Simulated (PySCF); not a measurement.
**One shape, several levels: PbTe (SMILES [Te][Pb])**

Aim: a comparison of 6 runs (B2PLYP/def2-TZVPP, PBE0/def2-TZVPP, TPSS/def2-TZVPP, revPBE/def2-TZVPP, wB97M-V/def2-TZVPP, SCS-MP2/def2-TZVPP) of PbTe. 

The results are computed with PySCF 2.14.0.

2 further runs of the same task are left out: 2 set aside as unsound or not needed.

### Step 1. The molecule

The species is PbTe (2 atoms), meant as a singlet with charge 0. SMILES: `[Te][Pb]`. Geometry: a GFN2-xTB relaxation, a rough one for these elements and not checked as a minimum.

Bond lengths: Te1–Pb2 2.572 Å.

### Step 2. A single-point energy at B2PLYP/def2-TZVPP (core potential) (run 1)

File job.py:

```python
# PbTe
from pyscf import gto, dft, mp

mol = gto.M(
    atom='''
Te     0.000000     0.000000     0.000000
Pb     0.000000     0.000000     4.860206
''',
    ecp='def2-svp',
    verbose=3,
    basis='def2-tzvpp',
    spin=0,
    max_memory=1860,
    unit='bohr',
)

mf = dft.RKS(mol)
mf.xc = '0.53*HF + 0.47*B88, 0.73*LYP'
mf.conv_tol = 1e-10
mf.grids.level = 5
mf.kernel()
if not mf.converged:
    mf = mf.newton().run(mf.mo_coeff, mf.mo_occ)

pt = mp.MP2(mf, frozen=8).run()
e_final = mf.e_tot + 0.27 * pt.e_corr
print('PT2 part  %.8f' % (0.27 * pt.e_corr))
print('E(%s) = %.9f' % ('B2PLYP', e_final))
```

On the command line:

```
$ OMP_NUM_THREADS=1 python job.py
```

Output:

```text
converged SCF energy = -460.292582906475
E(RMP2) = -461.296450069626  E_corr = -1.00386716315093
E(SCS-RMP2) = -461.180037821142  E_corr = -0.887454914667072
PT2 part  -0.27104413
E(B2PLYP) = -460.563627041
```

It took 11 s on 1 thread of Arm Neoverse V2, shared host; peak memory 0.47 GiB.

### Step 3. The energy at PBE0/def2-TZVPP (core potential) (run 2)

File job.py:

```python
from pyscf import gto, dft

molecule = gto.Mole()
molecule.atom = 'Te 0.000000 0.000000 0.000000; Pb 0.000000 0.000000 2.571910'
molecule.verbose = 3
molecule.charge = 0
molecule.ecp = {'Te': 'def2-svp', 'Pb': 'def2-svp'}
molecule.max_memory = 1860
molecule.spin = 0
molecule.basis = 'def2-tzvpp'
molecule.build()

mf = dft.RKS(molecule)
mf.xc = 'pbe0'
mf.conv_tol = 1e-10
mf.grids.level = 5
mf.kernel()
if not mf.converged:
    mf = mf.newton().run(mf.mo_coeff, mf.mo_occ)

e_final = mf.e_tot
print(f'total energy: {e_final:.8f} hartree')
```

On the command line:

```
$ OMP_NUM_THREADS=1 python job.py
```

Output:

```text
converged SCF energy = -460.971663803124
total energy: -460.97166380 hartree
```

Wall time 23 s (1 thread of Arm Neoverse V2, shared host); peak memory 0.48 GiB.

Runs 3 to 4 aren't shown in full; the table further down has their settings and results.

### Step 4. The energy at wB97M-V/def2-TZVPP (core potential) (run 5)

File input.py:

```python
from pyscf import gto, dft

molecule = gto.M(
    atom=[
    ('Te', (0.000000, 0.000000, 0.000000)),
    ('Pb', (0.000000, 0.000000, 2.571910)),
],
    basis='def2-tzvpp',
    ecp='def2-svp',
    charge=0,
    max_memory=1860,
    verbose=3,
)

myscf = dft.RKS(molecule, xc='wb97m-v')
myscf.conv_tol = 1e-10
myscf.nlcgrids.level = 1
myscf.grids.level = 5
myscf.kernel()
if not myscf.converged:
    myscf = myscf.newton().run(myscf.mo_coeff, myscf.mo_occ)

e_final = myscf.e_tot
print('E = %.10f Eh' % e_final)
```

On the command line:

```
$ OMP_NUM_THREADS=1 python input.py
```

Output:

```text
converged SCF energy = -460.852364043861
E = -460.8523640439 Eh
```

Wall time 55 s (1 thread of Arm Neoverse V2, shared host); peak memory 0.54 GiB.

### Step 5. The energy at SCS-MP2/def2-TZVPP (core potential) (run 6)

File input.py:

```python
from pyscf import gto, mp

system = gto.M(
    atom=[
    ('Te', (0.000000, 0.000000, 0.000000)),
    ('Pb', (0.000000, 0.000000, 2.571910)),
],
    basis='def2-tzvpp',
    max_memory=1860,
    ecp='def2-svp',
    verbose=4,
)

calc0 = system.RHF()
calc0.conv_tol = 1e-10
calc0.kernel()
if not calc0.converged:
    calc0 = calc0.newton().run(calc0.mo_coeff, calc0.mo_occ)

pt = mp.MP2(calc0, frozen=8).run()
e_final = calc0.e_tot + 1.2 * pt.e_corr_os + pt.e_corr_ss / 3
print(f'total energy: {e_final:.8f} hartree')
```

On the command line:

```
$ OMP_NUM_THREADS=1 python input.py
```

Output:

```text
PySCF version 2.14.0

[... 64 lines left out ...]
converged SCF energy = -458.899130781804
[... 1 line left out ...]
******** <class 'pyscf.mp.mp2.RMP2'> ********
nocc = 15, nmo = 92
frozen orbitals 8
E(RMP2) = -459.747845562526  E_corr = -0.84871478072275
E(SCS-RMP2) = -459.647426216876  E_corr = -0.748295435072733
E_corr(same-spin) = -0.311725732839884
E_corr(oppo-spin) = -0.536989047882866
total energy: -459.64742622 hartree
```

Wall time 3.3 s (1 thread of Arm Neoverse V2, shared host); peak memory 0.26 GiB.

### Step 6. All runs side by side

```
run                                level  frozen core orbitals  nlc grid  energy (Eh)  dipole moment (D) of the reference  HOMO energy (eV)  LUMO energy (eV)  wall time
  1   B2PLYP/def2-TZVPP (core potential)                     8         –  -460.563627                                3.59             -7.03             -1.66       11 s
  2     PBE0/def2-TZVPP (core potential)                     –         –  -460.971664                                3.29             -6.44             -2.54       23 s
  3     TPSS/def2-TZVPP (core potential)                     –         –  -460.805835                                3.08             -5.64             -3.05       22 s
  4   revPBE/def2-TZVPP (core potential)                     –         –  -461.090171                                2.96             -5.54             -3.04       15 s
  5  wB97M-V/def2-TZVPP (core potential)                     –         1  -460.852364                                3.59             -8.28             -0.95       55 s
  6  SCS-MP2/def2-TZVPP (core potential)                     8         –  -459.647426                                4.22             -8.15             -0.14      3.3 s
```

### Step 7. Summary of results

```
                                          quantity          value
                               run 6: total energy  -459.64743 Eh
       run 6: dipole moment (Hartree–Fock density)         4.22 D
        run 6: HOMO energy (Hartree–Fock orbitals)       -8.15 eV
        run 6: LUMO energy (Hartree–Fock orbitals)       -0.14 eV
      run 6: HOMO–LUMO gap (Hartree–Fock orbitals)        8.01 eV
run 6: correlation energy (8 core orbitals frozen)     -748.3 mEh
```

Over runs 1, 2, 3, 4, 5 the dipole moment (its size) runs from 2.96 D (revPBE/def2-TZVPP) to 3.59 D (B2PLYP/def2-TZVPP). A double hybrid's value is that of its SCF part. Over runs 1, 2, 3, 4, 5 the HOMO–LUMO gap runs from 2.50 eV (revPBE/def2-TZVPP) to 7.33 eV (wB97M-V/def2-TZVPP). Totals of different functionals can't be ranked against each other. All runs together took 2.2 min, the longest 55 s.
